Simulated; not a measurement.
# PdRuC4N4: what a guessed cell relaxes into

Aim: relax a trial structure of PdRuC4N4 and see where it ends.

Method: DFT PBE, scalar-relativistic, plane waves, PAW.

### 1 The structure to begin with

Symmetry: P-43m, No. 215, cubic system. The conventional cell has a = 5.881 Å, b = 5.881 Å, c = 5.881 Å, α = 90.00°, β = 90.00°, γ = 90.00°. Ru (site symmetry -43m) is surrounded by 4 N at 1.99 Å. Pd (site symmetry -43m) has 4 C at 1.94 Å in its first shell of neighbours. Around C (site symmetry 3m) lie 1 N at 1.17 Å and 1 Pd at 1.94 Å. Around N (site symmetry 3m) lie 1 C at 1.17 Å and 1 Ru at 1.99 Å.

As a file:

```
CELL_PARAMETERS angstrom
5.88089 0.00000 0.00000
0.00000 5.88089 0.00000
0.00000 0.00000 5.88089
ATOMIC_POSITIONS crystal
Ru 0.50000 0.50000 0.50000
Pd 0.00000 0.00000 0.00000
C 0.19026 0.19026 0.19026
C 0.19026 0.80974 0.80974
C 0.80974 0.19026 0.80974
C 0.80974 0.80974 0.19026
N 0.30512 0.30512 0.30512
N 0.30512 0.69488 0.69488
N 0.69488 0.30512 0.69488
N 0.69488 0.69488 0.30512
```

The cell is invented: two interpenetrating cyanide-bridged diamond nets (P-43m, No. 215). Lengths come from tabulated atomic sizes and are only a guess.

### 2 The guess as it stands, on a coarse mesh

File input.yaml:

```yaml
crystal:
  lattice:
    - [5.88088984, 0.0, 0.0]
    - [0.0, 5.88088984, 0.0]
    - [0.0, 0.0, 5.88088984]
  atoms:
    - { symbol: Ru, position: [0.5, 0.5, 0.5], spin: 1.0 }
    - { symbol: Pd, position: [0.0, 0.0, 0.0] }
    - { symbol: C, position: [0.19026114, 0.19026114, 0.19026114] }
    - { symbol: C, position: [0.19026114, 0.80973886, 0.80973886] }
    - { symbol: C, position: [0.80973886, 0.19026114, 0.80973886] }
    - { symbol: C, position: [0.80973886, 0.80973886, 0.19026114] }
    - { symbol: "N", position: [0.30512468, 0.30512468, 0.30512468] }
    - { symbol: "N", position: [0.30512468, 0.69487532, 0.69487532] }
    - { symbol: "N", position: [0.69487532, 0.30512468, 0.69487532] }
    - { symbol: "N", position: [0.69487532, 0.69487532, 0.30512468] }
basis:
  ecutwfc: 420
kpoints:
  mp_grid: { grid: [4, 4, 4] }
hamiltonian:
  xc: pbe
scf:
  occupations: { method: gaussian, width: 0.1 }
  lower_state_search: "off"
output:
  forces: true
  stress: true
  eigenvalues: true
  populations: true
magnetization:
  spin_polarized: true
```

Command:

```bash
> dft run input.yaml --threads 1 --pin off --max-ram 2560MiB --backend cpu --events-out ev --progress --plain --runs-dir out
```

Log, cut to the lines that bear on the results:

```text
[...]
SCF converged after 25 iterations
Magnetization: -0.0001 μB (35.0000 up, 35.0000 down)
Absolute magnetization: 0.0002 μB (∫|ρ↑−ρ↓|, with the PAW one-centre terms)
Spin contamination: 0.0000 ħ² per cell (⟨S²⟩ above its minimum at these occupations)
[...]
Free energy (F): -15383.131725 eV
[...]
E sigma→0 (E₀):  -15383.126591 eV
Entropy (-TS):   -0.010268 eV (-1.027 meV/atom)
Fermi energy:    2.233361 eV
[...]
--- Forces (eV/Å), atoms counted from 1 ---
  atom   1  Ru    -0.00000000     0.00000000    -0.00000000
  atom   2  Pd     0.00000000    -0.00000000     0.00000000
  atom   3  C     -0.56668030    -0.56668030    -0.56668030
[...]
  atom   8  N      1.89854641    -1.89854641    -1.89854641
[...]
--- Stress (GPa, compression-positive) ---
        2.404199      -0.000000       0.000000
       -0.000000       2.404199      -0.000000
        0.000000      -0.000000       2.404199
  P = ⅓ Tr σ = 2.4042 GPa (24.042 kbar)
--- Band table (eV; the first three rows and the last of 20) ---
[...]
--- Löwdin populations: 10 sites ---
  site symbol       q [e]    m [muB]
     0     Ru     14.9813    -0.0001
     1     Pd     16.6452     0.0000
     2      C      4.1985     0.0000
     3      C      4.1985     0.0000
     4      C      4.1985     0.0000
     5      C      4.1985     0.0000
     6      N      5.2291     0.0000
     7      N      5.2291     0.0000
     8      N      5.2291     0.0000
     9      N      5.2291     0.0000
  spilling = 0.009473 (of n_electrons = 70.000000)
```

Run time: 28 s. Hardware: 1 thread of Intel Xeon Platinum 8488C (Sapphire Rapids), shared host; peak memory 0.53 GiB.

Per atom:

```csv
atom,Löwdin electrons
Ru1,14.98
Pd2,16.65
C3,4.20
C4,4.20
C5,4.20
C6,4.20
N7,5.23
N8,5.23
N9,5.23
N10,5.23
```

The Löwdin counts miss 0.66 of the 70 electrons, which the atomic orbitals do not span, so they are no charges.

Read-out: pressure 2.4 GPa, largest force 3.29 eV/Å, gap on this mesh 0.16 eV. A cheap, loose relaxation comes first.

(Continued in part 2 of 3.)
